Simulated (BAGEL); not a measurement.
# CSe (SMILES [C][Se]): HF/3-21G (density fitting with cc-pvqz-jkfit)

What is the vertical singlet–triplet gap of CSe at HF/3-21G (density fitting with cc-pvqz-jkfit)? 

The calculation is run with BAGEL 1.2.2.

1 further run of the same task is left out (set aside as unsound or not needed).

### Step 1. The system as given

CSe: 2 atoms, total charge 0, spin state singlet. As SMILES, `[C][Se]`. The coordinates come from a PBE0-D4/def2-TZVP relaxation.

Bond lengths: C1–Se2 1.671 Å.

### Step 2. The energy at HF/3-21G (density fitting with cc-pvqz-jkfit)

The input, calc.json:

```json
{ "bagel": [

{
  "title": "molecule",
  "basis": "3-21g",
  "df_basis": "cc-pvqz-jkfit",
  "angstrom": "true",
  "geometry": [
    { "atom": "C", "xyz": [       0.000000,       0.000000,      -0.008520 ] },
    { "atom": "Se", "xyz": [       0.000000,       0.000000,       1.662780 ] }
  ]
},

{ "title": "hf" },

{ "title": "print", "file": "orbitals.molden", "orbitals": "true" }

]}
```

Started as:

```sh
$ BAGEL_NUM_THREADS=1 BAGEL calc.json > calc.out
```

Output:

```text
* using 1 threads per process

  ===============================================================
  ===============================================================

  *** Geometry ***

  { "atom" : "C", "xyz" : [      0.000000,      0.000000,     -0.016100 ] },
  { "atom" : "Se", "xyz" : [      0.000000,      0.000000,      3.142199 ] },

  Number of auxiliary basis functions:      324

  Since a DF basis is specified, we compute 2- and 3-index integrals:
    o Being stored without compression. Storage requirement is 0.002 GB

  Number of basis functions:       31
  Number of electrons      :       40

    * METHOD: MOLECULE                             0.05

  *** RHF ***

  === Nuclear Repulsion ===
    64.5917255889

      * DIIS with orbital gradients will be used.

  === RHF iteration (3-21g) ===
      0      -2426.01054887          0.00619815           0.01
      1      -2426.01970893          0.00351690           0.01
      2      -2426.02148255          0.00221079           0.01
      3      -2426.02247381          0.00053247           0.01
      4      -2426.02260830          0.00012193           0.01
      5      -2426.02261513          0.00001924           0.01
      6      -2426.02261523          0.00000458           0.01
      7      -2426.02261524          0.00000060           0.01
      8      -2426.02261524          0.00000006           0.01
      9      -2426.02261524          0.00000001           0.01
    * SCF iteration converged.

    * Permanent dipole moment:
           (   -0.000000,     0.000000,    -0.592746) a.u.

    * METHOD: HF                                   0.14

    * METHOD: PRINT                                0.00

  ===============================================================
```

Wall time 0.36 s (1 thread of Arm Neoverse V2, shared host); peak memory 0.14 GiB.

### Step 3. The triplet at the same level

The input, calc.json:

```json
{ "bagel": [

{
  "title": "molecule",
  "basis": "3-21g",
  "df_basis": "cc-pvqz-jkfit",
  "angstrom": "true",
  "geometry": [
    { "atom": "C", "xyz": [    0.000000,    0.000000,   -0.008520 ] },
    { "atom": "Se", "xyz": [    0.000000,    0.000000,    1.662780 ] }
  ]
},
{ "title": "uhf", "nopen": 2 },
{ "title": "print", "file": "orbitals.molden", "orbitals": "true" }

]}
```

Started as:

```sh
$ BAGEL_NUM_THREADS=1 BAGEL calc.json > calc.out
```

Output:

```text
* using 1 threads per process

  ===============================================================
  ===============================================================

  *** Geometry ***

  { "atom" : "C", "xyz" : [      0.000000,      0.000000,     -0.016100 ] },
  { "atom" : "Se", "xyz" : [      0.000000,      0.000000,      3.142199 ] },

  Number of auxiliary basis functions:      324

  Since a DF basis is specified, we compute 2- and 3-index integrals:
    o Being stored without compression. Storage requirement is 0.002 GB

  Number of basis functions:       31
  Number of electrons      :       40

    * METHOD: MOLECULE                             0.05

  *** Open-shell HF ***

  === Nuclear Repulsion ===
    64.5917255889

      * DIIS with orbital gradients will be used.

  === UHF iteration (3-21g) ===
      0      -2425.90938979          0.01740374           0.02
      1      -2425.94080044          0.01014769           0.02
      2      -2425.95032508          0.00721663           0.02
      3      -2425.95421957          0.00443135           0.02
      4      -2425.96107612          0.00178684           0.02
      5      -2425.96520433          0.00150042           0.02
      6      -2425.97295560          0.00106152           0.02
      7      -2425.97533491          0.00110631           0.02
      8      -2425.97580271          0.00030358           0.02
      9      -2425.97589741          0.00016029           0.02
     10      -2425.97590443          0.00002261           0.02
     11      -2425.97590514          0.00001023           0.02
     12      -2425.97590523          0.00000245           0.02
     13      -2425.97590523          0.00000133           0.02
     14      -2425.97590524          0.00000026           0.02
     15      -2425.97590524          0.00000008           0.02
     16      -2425.97590524          0.00000002           0.02
     17      -2425.97590524          0.00000001           0.02
    * SCF iteration converged.

    * S^2 (UHF) is 2.5027

    * Permanent dipole moment:
           (   -0.000000,    -0.000000,     0.017662) a.u.

    * METHOD: UHF                                  0.35

    * METHOD: PRINT                                0.00

  ===============================================================
```

Run time: 0.56 s. Hardware: 1 thread of Arm Neoverse V2, shared host; peak memory 0.14 GiB.

### Step 4. Summary of results

At HF/3-21G (density fitting with cc-pvqz-jkfit):

```
                                        quantity           value
                           singlet: total energy  -2426.02262 Eh
                          singlet: dipole moment          1.51 D
                            singlet: HOMO energy       -11.50 eV
                            singlet: LUMO energy         1.63 eV
                          singlet: HOMO–LUMO gap        13.14 eV
                           triplet: total energy  -2425.97591 Eh
                          triplet: dipole moment          0.04 D
                                   triplet: ⟨S²⟩           2.503
vertical energy of the triplet above the singlet        1.271 eV
```

In words: At this shape the triplet lies 1.27 eV (123 kJ/mol) above the singlet. ⟨S²⟩ (triplet) is 2.50 where a pure triplet has 2.00: the reference is spin-contaminated.
